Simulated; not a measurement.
# Ga: candidate structures

Aim: relax 2 candidate structures of Ga by the same steps and rank them by energy.

Computed with an electronic-structure code (DFT PBEsol, scalar-relativistic, plane waves, PAW, unless a step's input says otherwise).

**1. The system as given**

Symmetry: I4_1/amd, No. 141, tetragonal system. Conventional cell: a = 5.246 Å, b = 5.246 Å, c = 2.862 Å, α = 90.00°, β = 90.00°, γ = 90.00°. Around Ga (site symmetry -4m2) lie 6 Ga at 2.72 to 2.86 Å.

Coordinates:

```
Ga
1.0
    -2.62277    2.62277    1.43077
     2.62277   -2.62277    1.43077
     2.62277    2.62277   -1.43077
Ga
2
Direct
  0.00000 0.00000 0.00000
  0.75000 0.25000 0.50000
```

This is candidate A: beta-tin type (I4_1/amd, No. 141).

**2. Quick check of gap, pressure and forces (candidate A)**

Contents of input.yaml:

```yaml
crystal:
  lattice:
    - [-2.6227727544, 2.6227727544, 1.4307709525]
    - [2.6227727544, -2.6227727544, 1.4307709525]
    - [2.6227727544, 2.6227727544, -1.4307709525]
  atoms:
    - { symbol: Ga, position: [0.0, 0.0, 0.0] }
    - { symbol: Ga, position: [0.75, 0.25, 0.5] }
basis:
  ecutwfc: 420
kpoints:
  mp_grid: { grid: [8, 8, 8] }
hamiltonian:
  xc: pbesol
scf:
  occupations: { method: gaussian, width: 0.1 }
  lower_state_search: "off"
output:
  forces: true
  stress: true
  eigenvalues: true
```

Log, shortened:

```text
Warning: RAYON_NUM_THREADS=1 ignored (pool sized by the plan → 1); use --threads N
[...]
Pseudopotentials: kind: paw
Pseudopotential: Ga, paw, valence charge 13, recommended cutoff 420 eV (normal), Ga.paw
Functional definition: PBEsol
[...]
Crystal: 2 atoms, lattice volume = 39.369 Å³
Basis set: ecut = 420 eV, 781 PW (Γ), exchange–correlation on 54×54×54 points (8 copies of the dense FFT grid, shifted against one another)
Bands: 17, of which v1, the nominal top of the filled ones, is band 13 counted from 1 (12 counted from 0)
Symmetry: 16 space group operations
Space group: I41/amd (ITA 141), of the structure as read, at distance tolerance 3.4e-5 Å
k-points: 59 of 512
[...]
SCF converged after 6 iterations
Free energy (F): -7486.256298 eV
[...]
E sigma→0 (E₀):  -7486.253973 eV
Entropy (-TS):   -0.004650 eV (-2.325 meV/atom)
Fermi energy:    8.927367 eV
[...]
--- Forces (eV/Å), atoms counted from 1 ---
  atom   1  Ga    -0.00000000     0.00000000     0.00000000
  atom   2  Ga    -0.00000000     0.00000000     0.00000000
[...]
--- Stress (GPa, compression-positive) ---
       -2.121425      -0.000000       0.000000
       -0.000000      -2.121425      -0.000000
        0.000000      -0.000000      -6.975979
  P = ⅓ Tr σ = -3.7396 GPa (-37.396 kbar)
--- Band table (eV; the first three rows and the last of 59) ---
  k-point 0: bands = ["-6.1731", "-6.0855", "-6.0694", "-6.0426", "-5.8251", "-5.8251", "-5.8150", "-5.8150", "-5.7072", "-5.6054", "-1.8430", "8.1787", "8.6135", "8.6135", "13.3566", "18.7249", "18.7249"]
[...]
```

It took 4 s on 1 thread of an Arm CPU, shared host; peak memory 0.38 GiB.

The probe gives pressure -3.7 GPa, largest force 0.00 eV/Å, gap on this mesh none (metal). The gap decides the next run's mesh: 22×22×22 points.

**3. Relaxing cell and atoms (candidate A)**

Changes to input.yaml since step 2:

```diff
@@ -11,3 +11,3 @@
 kpoints:
-  mp_grid: { grid: [8, 8, 8] }
+  mp_grid: { grid: [22, 22, 22] }
 hamiltonian:
@@ -16,3 +16,2 @@
   occupations: { method: gaussian, width: 0.1 }
-  lower_state_search: "off"
 output:
@@ -21 +20,6 @@
   eigenvalues: true
+relax:
+  adjacent_minimum: "off"
+  f_tol: 0.01
+  max_steps: 80
+  cell: { stress_tol: 0.05 }
```

Log:

```text
Warning: RAYON_NUM_THREADS=1 ignored (pool sized by the plan → 1); use --threads N
Engine: dft, aarch64-unknown-linux-gnu
[... 3 set-up lines as earlier in the session ...]
  exchange = pbesol_x
  correlation = pbesol_c
Crystal: 2 atoms, lattice volume = 39.369 Å³
Basis set: ecut = 420 eV, 781 PW (Γ), exchange–correlation on 54×54×54 points (8 copies of the dense FFT grid, shifted against one another)
Bands: 17, of which v1, the nominal top of the filled ones, is band 13 counted from 1 (12 counted from 0)
[... 2 set-up lines as earlier in the session ...]
k-points: 834 of 10648
Non-local potential: Ga, projectors of the file, l = 0: 2, l = 1: 2, l = 2: 3, l = 3: 1
PAW form: soft (Blöchl's): semilocal exchange-correlation on the pseudo side does not see the compensation charge
PAW frozen core: Ga, regenerated for the run's functional, and the local potential with it (the file was generated under x = pbe(κ = 0.804, μ = 0.2195149727645171), c = pbe(β = 0.06672455060314922))
PAW one-centre angular grid: Ga, 590 points (default); XC on 64 Gauss nodes
Initial density: superposition of atomic densities (neutral atoms: chi_scale 0, normalization atom), corrected by the library's trained network
Initial wavefunctions: pseudopotential atomic-orbital guess
Functional: x = pbesol(κ = 0.804, μ = 0.12345679012345678), c = pbesol(β = 0.046)
SCF iter   1: F=—  HF=-7486.253301 eV  |F-HF|=—  |Δ(HF+E_count)|=         —  Δρ=2.27e-3  dr2=1.28e-3  ethr=1.77e-3  ⟨swp⟩=5.1  Hψ=64697  notcnv=0
preconditioner: auto → Kerker (q_TF=auto, 2.546 Å⁻¹)  [metal: Δε(μ)=0.000 eV  Ē_g=16.941 eV  σ=0.100 eV  W_gap=0.00  n_scr=16 (ndim 8)  ℏωp=30.2 eV  f_vac=0.000  D(μ)=0.97/eV (n_scr^D=4)]
SCF iter   2: F=—  HF=-7486.252107 eV  |F-HF|=—  |Δ(HF+E_count)|=   1.19e-3  Δρ=1.01e-3  dr2=3.50e-4  ethr=4.92e-6  ⟨swp⟩=2.0  Hψ=29924  notcnv=0
SCF iter   3: F=—  HF=-7486.252069 eV  |F-HF|=—  |Δ(HF+E_count)|=   3.84e-5  Δρ=6.23e-4  dr2=1.43e-4  ethr=1.35e-6  ⟨swp⟩=1.0  Hψ=14022  notcnv=0
SCF iter   4: F=—  HF=-7486.252033 eV  |F-HF|=—  |Δ(HF+E_count)|=   3.59e-5  Δρ=1.14e-4  dr2=2.47e-6  ethr=5.49e-7  ⟨swp⟩=2.1  Hψ=16962  notcnv=0
SCF iter   5: F=—  HF=-7486.252033 eV  |F-HF|=—  |Δ(HF+E_count)|=   2.92e-7  Δρ=4.28e-5  dr2=3.29e-7  ethr=9.51e-9  ⟨swp⟩=2.0  Hψ=23449  notcnv=0
SCF iter   6: F=-7486.252033 eV  HF=-7486.252033 eV  |F-HF|=3.77e-10  |Δ(HF+E_count)|=   7.66e-8  Δρ=4.92e-6  dr2=5.97e-9  ethr=3.85e-10  ⟨swp⟩=5.5  Hψ=60659  notcnv=0
SCF 1 converged in 6 iterations: F = -7486.252033 eV  dr2 = 5.97e-9
relax step   1: F+E_penalty+E_count = -7486.25203291 eV  Δ(F+E_penalty+E_count) = +0.000e0 eV  max|allowed force component| = 6.939e-18 eV/Å  Δτ_max = 0.0000 Å  P = -3.309 GPa  Ω = 39.369 Å³  (6 SCF iters, dr2 threshold 1.00e-7 eV, accepted)
Crystal: 2 atoms, lattice volume = 36.649 Å³
Basis set: ecut = 420 eV, 733 PW (Γ), exchange–correlation on 54×54×54 points (8 copies of the dense FFT grid, shifted against one another)
Initial density: handed on by an earlier stage of this run
Initial wavefunctions: those handed on with the density
iter 1 solved again at ethr=7.65e-6 eV; its pass at ethr=3.10e-3 eV (dr2=1.99e-3 eV) is discarded
SCF iter   1: F=—  HF=-7486.286414 eV  |F-HF|=—  |Δ(HF+E_count)|=         —  Δρ=2.43e-3  dr2=2.13e-3  ethr=7.65e-6  ⟨swp⟩=2.0  Hψ=91501  notcnv=0
preconditioner: auto → none  [metal: Δε(μ)=0.003 eV  Ē_g=17.286 eV  σ=0.100 eV  W_gap=0.02  n_scr=8 (ndim 8)  ℏωp=31.3 eV  f_vac=0.000  D(μ)=0.89/eV (n_scr^D=4)]
SCF iter   2: F=—  HF=-7486.285807 eV  |F-HF|=—  |Δ(HF+E_count)|=   6.08e-4  Δρ=1.07e-3  dr2=2.06e-4  ethr=7.65e-6  ⟨swp⟩=2.0  Hψ=24125  notcnv=0
SCF iter   3: F=—  HF=-7486.285749 eV  |F-HF|=—  |Δ(HF+E_count)|=   5.72e-5  Δρ=4.10e-4  dr2=4.64e-5  ethr=7.94e-7  ⟨swp⟩=2.0  Hψ=22679  notcnv=0
SCF iter   4: F=—  HF=-7486.285747 eV  |F-HF|=—  |Δ(HF+E_count)|=   2.37e-6  Δρ=8.73e-5  dr2=1.16e-6  ethr=1.78e-7  ⟨swp⟩=2.0  Hψ=25019  notcnv=0
SCF iter   5: F=-7486.285748 eV  HF=-7486.285748 eV  |F-HF|=5.50e-9  |Δ(HF+E_count)|=   5.59e-7  Δρ=4.96e-6  dr2=1.03e-8  ethr=7.69e-10  ⟨swp⟩=5.6  Hψ=65392  notcnv=0
SCF 2 converged in 5 iterations: F = -7486.285748 eV  dr2 = 1.03e-8
relax step   2: F+E_penalty+E_count = -7486.28574755 eV  Δ(F+E_penalty+E_count) = -3.371e-2 eV  max|allowed force component| = 8.674e-18 eV/Å  Δτ_max = 0.0000 Å  P = +0.199 GPa  Ω = 36.649 Å³  energy of the carried Pulay correction = +6.574e-4 eV  (5 SCF iters, dr2 threshold 2.00e-7 eV, accepted)
Crystal: 2 atoms, lattice volume = 36.622 Å³
Basis set: ecut = 420 eV, 725 PW (Γ), exchange–correlation on 54×54×54 points (8 copies of the dense FFT grid, shifted against one another)
iter 1 solved again at ethr=6.97e-7 eV; its pass at ethr=3.10e-3 eV (dr2=1.81e-4 eV) is discarded
SCF iter   1: F=—  HF=-7486.287688 eV  |F-HF|=—  |Δ(HF+E_count)|=         —  Δρ=6.31e-4  dr2=1.89e-4  ethr=6.97e-7  ⟨swp⟩=2.0  Hψ=91371  notcnv=0
preconditioner: auto → none  [metal: Δε(μ)=0.002 eV  Ē_g=17.349 eV  σ=0.100 eV  W_gap=0.01  n_scr=8 (ndim 8)  ℏωp=31.3 eV  f_vac=0.000  D(μ)=0.83/eV (n_scr^D=4)]
SCF iter   2: F=—  HF=-7486.287635 eV  |F-HF|=—  |Δ(HF+E_count)|=   5.30e-5  Δρ=2.48e-4  dr2=2.77e-5  ethr=6.97e-7  ⟨swp⟩=1.0  Hψ=14194  notcnv=0
SCF iter   3: F=-7486.287629 eV  HF=-7486.287629 eV  |F-HF|=9.14e-8  |Δ(HF+E_count)|=   6.20e-6  Δρ=2.48e-5  dr2=1.58e-7  ethr=7.69e-10  ⟨swp⟩=5.1  Hψ=81325  notcnv=0
SCF 3 converged in 3 iterations: F = -7486.287629 eV  dr2 = 1.58e-7
relax step   3: F+E_penalty+E_count = -7486.28762876 eV  Δ(F+E_penalty+E_count) = -1.881e-3 eV  max|allowed force component| = 1.735e-18 eV/Å  Δτ_max = 0.0000 Å  P = +0.222 GPa  Ω = 36.622 Å³  energy of the carried Pulay correction = +6.700e-4 eV  (3 SCF iters, dr2 threshold 2.00e-7 eV, accepted)
Crystal: 2 atoms, lattice volume = 36.751 Å³
iter 1 solved again at ethr=2.14e-6 eV; its pass at ethr=3.10e-3 eV (dr2=5.56e-4 eV) is discarded
SCF iter   1: F=—  HF=-7486.288171 eV  |F-HF|=—  |Δ(HF+E_count)|=         —  Δρ=1.11e-3  dr2=5.82e-4  ethr=2.14e-6  ⟨swp⟩=2.3  Hψ=96562  notcnv=0
preconditioner: auto → none  [metal: Δε(μ)=0.011 eV  Ē_g=17.344 eV  σ=0.100 eV  W_gap=0.06  n_scr=8 (ndim 8)  ℏωp=31.2 eV  f_vac=0.000  D(μ)=0.88/eV (n_scr^D=4)]
SCF iter   2: F=—  HF=-7486.288007 eV  |F-HF|=—  |Δ(HF+E_count)|=   1.65e-4  Δρ=4.31e-4  dr2=8.33e-5  ethr=2.14e-6  ⟨swp⟩=1.0  Hψ=14201  notcnv=0
SCF iter   3: F=—  HF=-7486.287990 eV  |F-HF|=—  |Δ(HF+E_count)|=   1.64e-5  Δρ=5.63e-5  dr2=7.06e-7  ethr=3.20e-7  ⟨swp⟩=2.4  Hψ=19868  notcnv=0
SCF iter   4: F=-7486.287990 eV  HF=-7486.287990 eV  |F-HF|=5.41e-8  |Δ(HF+E_count)|=   3.47e-7  Δρ=2.59e-5  dr2=1.34e-7  ethr=7.69e-10  ⟨swp⟩=7.5  Hψ=80848  notcnv=0
SCF 4 converged in 4 iterations: F = -7486.287990 eV  dr2 = 1.34e-7
relax step   4: F+E_penalty+E_count = -7486.28798984 eV  Δ(F+E_penalty+E_count) = -3.611e-4 eV  max|allowed force component| = 6.072e-18 eV/Å  Δτ_max = 0.0000 Å  P = +0.018 GPa  Ω = 36.751 Å³  energy of the carried Pulay correction = +6.480e-4 eV  (4 SCF iters, dr2 threshold 2.00e-7 eV, accepted)
Crystal: 2 atoms, lattice volume = 36.767 Å³
iter 1 solved again at ethr=2.37e-7 eV; its pass at ethr=3.10e-3 eV (dr2=6.16e-5 eV) is discarded
SCF iter   1: F=—  HF=-7486.288326 eV  |F-HF|=—  |Δ(HF+E_count)|=         —  Δρ=3.85e-4  dr2=7.14e-5  ethr=2.37e-7  ⟨swp⟩=3.0  Hψ=90446  notcnv=0
preconditioner: auto → none  [metal: Δε(μ)=0.010 eV  Ē_g=17.338 eV  σ=0.100 eV  W_gap=0.05  n_scr=8 (ndim 8)  ℏωp=31.2 eV  f_vac=0.000  D(μ)=0.85/eV (n_scr^D=4)]
SCF iter   2: F=—  HF=-7486.288304 eV  |F-HF|=—  |Δ(HF+E_count)|=   2.14e-5  Δρ=1.44e-4  dr2=9.64e-6  ethr=2.37e-7  ⟨swp⟩=1.1  Hψ=14235  notcnv=0
SCF iter   3: F=-7486.288301 eV  HF=-7486.288301 eV  |F-HF|=4.91e-8  |Δ(HF+E_count)|=   2.78e-6  Δρ=1.07e-5  dr2=2.49e-8  ethr=7.69e-10  ⟨swp⟩=5.4  Hψ=79998  notcnv=0
SCF 5 converged in 3 iterations: F = -7486.288301 eV  dr2 = 2.49e-8
relax step   5: F+E_penalty+E_count = -7486.28830139 eV  Δ(F+E_penalty+E_count) = -3.116e-4 eV  max|allowed force component| = 1.735e-18 eV/Å  Δτ_max = 0.0000 Å  P = -0.014 GPa  Ω = 36.767 Å³  energy of the carried Pulay correction = +6.409e-4 eV  (3 SCF iters, dr2 threshold 2.00e-7 eV, accepted)
Crystal: 2 atoms, lattice volume = 36.757 Å³
iter 1 solved again at ethr=2.51e-8 eV; its pass at ethr=3.10e-3 eV (dr2=6.51e-6 eV) is discarded
SCF iter   1: F=—  HF=-7486.288325 eV  |F-HF|=—  |Δ(HF+E_count)|=         —  Δρ=1.27e-4  dr2=7.57e-6  ethr=2.51e-8  ⟨swp⟩=3.0  Hψ=89761  notcnv=0
preconditioner: auto → none  [metal: Δε(μ)=0.006 eV  Ē_g=17.337 eV  σ=0.100 eV  W_gap=0.03  n_scr=8 (ndim 8)  ℏωp=31.2 eV  f_vac=0.000  D(μ)=0.84/eV (n_scr^D=4)]
SCF iter   2: F=—  HF=-7486.288323 eV  |F-HF|=—  |Δ(HF+E_count)|=   2.07e-6  Δρ=4.98e-5  dr2=1.07e-6  ethr=2.51e-8  ⟨swp⟩=1.0  Hψ=14218  notcnv=0
SCF iter   3: F=—  HF=-7486.288323 eV  |F-HF|=—  |Δ(HF+E_count)|=   2.55e-7  Δρ=6.97e-6  dr2=9.52e-9  ethr=5.90e-11  ⟨swp⟩=4.6  Hψ=71860  notcnv=0
SCF iter   4: F=-7486.288323 eV  HF=-7486.288323 eV  |F-HF|=9.37e-11  |Δ(HF+E_count)|=   1.09e-8  Δρ=2.99e-6  dr2=1.27e-9  ethr=3.66e-11  ⟨swp⟩=5.1  Hψ=58870  notcnv=0
SCF 6 converged in 4 iterations: F = -7486.288323 eV  dr2 = 1.27e-9
relax step   6: F+E_penalty+E_count = -7486.28832297 eV  Δ(F+E_penalty+E_count) = -2.158e-5 eV  max|allowed force component| = 7.806e-18 eV/Å  Δτ_max = 0.0000 Å  P = -0.000 GPa  Ω = 36.757 Å³  energy of the carried Pulay correction = +6.422e-4 eV  (4 SCF iters, dr2 threshold 1.53e-8 eV, accepted)
Initial wavefunctions: pseudopotential atomic-orbital guess (no wavefunctions were taken with the density)
iter 1 solved again at ethr=1.52e-7 eV; its pass at ethr=3.10e-3 eV (dr2=3.95e-5 eV) is discarded
SCF iter   1: F=—  HF=-7486.287655 eV  |F-HF|=—  |Δ(HF+E_count)|=         —  Δρ=8.77e-5  dr2=9.89e-7  ethr=1.52e-7  ⟨swp⟩=2.6  Hψ=96446  notcnv=0
SCF iter   2: F=—  HF=-7486.287654 eV  |F-HF|=—  |Δ(HF+E_count)|=   9.88e-7  Δρ=8.01e-5  dr2=1.02e-6  ethr=3.81e-9  ⟨swp⟩=2.0  Hψ=23046  notcnv=0
SCF iter   3: F=—  HF=-7486.287655 eV  |F-HF|=—  |Δ(HF+E_count)|=   1.59e-7  Δρ=1.28e-5  dr2=4.08e-8  ethr=3.81e-9  ⟨swp⟩=2.0  Hψ=24967  notcnv=0
SCF iter   4: F=—  HF=-7486.287655 eV  |F-HF|=—  |Δ(HF+E_count)|=   1.07e-7  Δρ=2.85e-6  dr2=1.26e-9  ethr=1.57e-10  ⟨swp⟩=2.0  Hψ=25059  notcnv=0
SCF iter   5: F=—  HF=-7486.287655 eV  |F-HF|=—  |Δ(HF+E_count)|=  7.01e-10  Δρ=1.31e-7  dr2=4.36e-12  ethr=1.00e-12  ⟨swp⟩=4.5  Hψ=72304  notcnv=0
SCF iter   6: F=-7486.287655 eV  HF=-7486.287655 eV  |F-HF|=2.73e-12  |Δ(HF+E_count)|=  8.19e-12  Δρ=1.35e-8  dr2=2.83e-14  ethr=1.00e-12  ⟨swp⟩=5.0  Hψ=59351  notcnv=0
SCF 7 converged in 6 iterations: F = -7486.287655 eV  dr2 = 2.83e-14
relax step   7: F+E_penalty+E_count = -7486.28765453 eV  Δ(F+E_penalty+E_count) = +6.684e-4 eV  max|allowed force component| = 3.469e-18 eV/Å  Δτ_max = 0.0000 Å  P = +0.001 GPa  Ω = 36.757 Å³  stress off target by 1.20e-2 GPa  SCF on the basis re-selected at this cell (its energy is not comparable with the rows above)  (6 SCF iters)
basis re-selected at this cell: Δ(F+E_penalty+E_count) = +6.684e-4 eV, ΔP = +0.001 GPa vs the last step (what re-selecting the basis moved, of the pressure what is left beyond the Pulay correction that the steps carried, after the strain that the cell walked since its last selection, with what the two solves' SCF thresholds leave and, on support functions, any second-order correction that the steps lacked; it is no measure of the basis error at this ecutwfc). This SCF's stress stands 1.20e-2 GPa from its target on what of the cell is left free (relax.cell.stress_tol is 5.00e-2 GPa) and its largest allowed force component is 3.47e-18 eV/Å (relax.f_tol is 1.00e-2 eV/Å): within both
SCF converged after 6 iterations
Free energy (F): -7486.287655 eV
Harris-Foulkes:  -7486.287655 eV  (|F-HF|=2.73e-12)
Internal energy: -7486.283470 eV  (E = F + TS)
E sigma→0 (E₀):  -7486.285562 eV
Entropy (-TS):   -0.004185 eV (-2.092 meV/atom)
Fermi energy:    9.752376 eV
--- Per-component energies (eV) ---
  E_band       = -69.087169
  E_kinetic    = 230.755831
  E_local      = -3581.823315  (includes V_loc(G=0)·N_el)
  E_nonlocal   = 846.476057
  E_hartree    = 1681.856888
  E_xc         = -138.281136
  E_vxc        = -117.444375  (∫ρ·V_xc dr)
  E_paw        = -3892.101596  (= ΣΔE_a)
  E_vpaw       = -810.764927  (= ΣTr[D̂ρ^β])
  E_aug_tail   = -0.000219  (compensation charges beyond the density's cutoff)
  E_ewald      = -2634.891935
  E_core_change = 1.725956  (= ΣΔE_core)
  E_smearing   = -0.004185  (= −TS)
  E_closure    = -0.000000  (closes the sum)
  Σ components = -7486.287655   (vs F -7486.287655, Δ=0.00e0)
--- Forces (eV/Å), atoms counted from 1 ---
  atom   1  Ga    -0.00000000    -0.00000000     0.00000000
  atom   2  Ga     0.00000000     0.00000000    -0.00000000
  max |Σ_I F_I| component: 1.73e-18 eV/Å
--- Stress (GPa, compression-positive) ---
        0.006968      -0.000000      -0.000000
       -0.000000       0.006968       0.000000
       -0.000000      -0.000000      -0.011972
  P = ⅓ Tr σ = 0.0007 GPa (0.007 kbar)
--- Band table (eV; the first three rows and the last of 834) ---
  k-point 0: bands = ["-5.3533", "-5.2744", "-5.2619", "-5.2521", "-4.9274", "-4.9274", "-4.9192", "-4.9192", "-4.8333", "-4.7184", "-1.4488", "8.9071", "9.2049", "9.2049", "14.0622", "19.6956", "19.6956"]
  k-point 1: bands = ["-5.3511", "-5.2748", "-5.2593", "-5.2528", "-4.9284", "-4.9267", "-4.9188", "-4.9185", "-4.8347", "-4.7211", "-1.4256", "8.2947", "9.2323", "9.7478", "14.1945", "19.3815", "19.5291"]
  k-point 2: bands = ["-5.3445", "-5.2761", "-5.2550", "-5.2517", "-4.9314", "-4.9246", "-4.9176", "-4.9167", "-4.8390", "-4.7290", "-1.3560", "7.5206", "9.3142", "10.3175", "14.5870", "18.7089", "19.0973"]
  k-point 833: bands = ["-5.2831", "-5.2831", "-5.1098", "-5.1098", "-4.9862", "-4.9862", "-4.9202", "-4.9202", "-4.9109", "-4.9109", "3.5890", "3.5890", "5.2850", "5.2850", "19.2594", "19.2594", "23.7086"]
--- Relaxed structure (6 steps of the walk, 6 accepted, 1 SCFs on fresh bases) ---
  F+E_penalty+E_count = -7486.28765453 eV   max|allowed force component| = 3.469e-18 eV/Å   (the final SCF, on the basis selected at the relaxed cell)
  cell:  # Å, volume = 36.7572 Å³
    - [-2.5989584655376317, 2.5989584655376317, 1.360453970812916]
    - [2.5989584655376317, -2.5989584655376317, 1.360453970812916]
    - [2.5989584655376317, 2.5989584655376317, -1.360453970812916]
  atoms:
    - { symbol: Ga, position: [-1.835776604317195e-35, 2.983136982015442e-35, 1.1473603776982469e-35] }
    - { symbol: Ga, position: [0.75, 0.24999999999999994, 0.49999999999999994] }
```

Run time: 7 min. Hardware: 1 thread of an Arm CPU, shared host; peak memory 0.82 GiB.

Relaxation path:

| step | energy from step 1 (eV/cell) | largest force component (eV/Å) | pressure (GPa) | volume (Å³) |
| --- | --- | --- | --- | --- |
| 1 | 0.0000 | 0.0000 | -3.31 | 39.37 |
| 2 | -0.0337 | 0.0000 | 0.20 | 36.65 |
| 3 | -0.0356 | 0.0000 | 0.22 | 36.62 |
| 4 | -0.0360 | 0.0000 | 0.02 | 36.75 |
| 5 | -0.0363 | 0.0000 | -0.01 | 36.77 |
| 6 | -0.0363 | 0.0000 | 0.00 | 36.76 |
| 7 | -0.0356 | 0.0000 | 0.00 | 36.76 |

Step 1 is the start. Step 7 repeats the geometry before it on a plane-wave basis chosen anew for that cell, so its energy need not be comparable with the rows above.

Lengths and angles in the start's conventional setting:

|  | before | after | change |
| --- | --- | --- | --- |
| a (Å) | 5.246 | 5.198 | -0.9 % |
| b (Å) | 5.246 | 5.198 | -0.9 % |
| c (Å) | 2.862 | 2.721 | -4.9 % |
| volume (Å³/atom) | 19.68 | 18.38 | -6.6 % |
| shortest distance (Å) | 2.719 | 2.687 | -1.2 % |
| space group (0.01 Å) | I4_1/amd | I4_1/amd | same |

Forces and stress were held to the start's 16 operations: a distortion of lower symmetry was not tested.

**4. Second relaxation (candidate A)**

Changes to input.yaml since step 3:

```diff
@@ -2,5 +2,5 @@
   lattice:
-    - [-2.6227727544, 2.6227727544, 1.4307709525]
-    - [2.6227727544, -2.6227727544, 1.4307709525]
-    - [2.6227727544, 2.6227727544, -1.4307709525]
+    - [-2.5989584655, 2.5989584655, 1.3604539708]
+    - [2.5989584655, -2.5989584655, 1.3604539708]
+    - [2.5989584655, 2.5989584655, -1.3604539708]
   atoms:
```

Log, shortened:

```text
Warning: RAYON_NUM_THREADS=1 ignored (pool sized by the plan → 1); use --threads N
[...]
[... 3 set-up lines as earlier in the session ...]
[...]
Crystal: 2 atoms, lattice volume = 36.757 Å³
Basis set: ecut = 420 eV, 725 PW (Γ), exchange–correlation on 54×54×54 points (8 copies of the dense FFT grid, shifted against one another)
[...]
--- Relaxed structure (1 steps of the walk, 1 accepted, 1 SCFs on fresh bases) ---
  F+E_penalty+E_count = -7486.28765453 eV   max|allowed force component| = 0.000e0 eV/Å   (the final SCF, on the basis selected at the relaxed cell)
  cell:  # Å, volume = 36.7572 Å³
    - [-2.5989584655, 2.5989584655, 1.3604539708]
    - [2.5989584655, -2.5989584655, 1.3604539708]
    - [2.5989584655, 2.5989584655, -1.3604539708]
  atoms:
    - { symbol: Ga, position: [0.0, 0.0, 0.0] }
    - { symbol: Ga, position: [0.75, 0.25, 0.5] }
```

Run time: 2.3 min. Hardware: 1 thread of an Arm CPU, shared host; peak memory 0.78 GiB.

Step by step:

| step | E - E(step 1) (eV/cell) | largest force component (eV/Å) | pressure (GPa) | volume (Å³) |
| --- | --- | --- | --- | --- |
| 1 | 0.0000 | 0.0000 | 0.00 | 36.76 |
| 2 | 0.0000 | 0.0000 | 0.00 | 36.76 |

Step 1 is the start. Step 2 repeats the geometry before it on a plane-wave basis chosen anew for that cell, so its energy need not be comparable with the rows above.

Lengths and angles in the start's conventional setting:

|  | before | after | change |
| --- | --- | --- | --- |
| a (Å) | 5.198 | 5.198 | 0.0 % |
| b (Å) | 5.198 | 5.198 | 0.0 % |
| c (Å) | 2.721 | 2.721 | 0.0 % |
| volume (Å³/atom) | 18.38 | 18.38 | 0.0 % |
| shortest distance (Å) | 2.687 | 2.687 | 0.0 % |
| space group (0.01 Å) | I4_1/amd | I4_1/amd | same |

Forces and stress were held to the start's 16 operations: a distortion of lower symmetry was not tested.

**5. Candidate B: diamond type (Fd-3m, No. 227)**

The structure is cubic, space group Fd-3m (No. 227). Conventional cell: a = 5.596 Å, b = 5.596 Å, c = 5.596 Å, α = 90.00°, β = 90.00°, γ = 90.00°. Ga (site symmetry -43m) is surrounded by 4 Ga at 2.42 Å.

```xyz
2
Lattice="0.0000 2.7981 2.7981 2.7981 0.0000 2.7981 2.7981 2.7981 0.0000" Properties=species:S:1:pos:R:3 pbc="T T T"
Ga    2.7981    2.7981    2.7981
Ga    4.1971    4.1971    4.1971
```

[end of part 1 of 3]
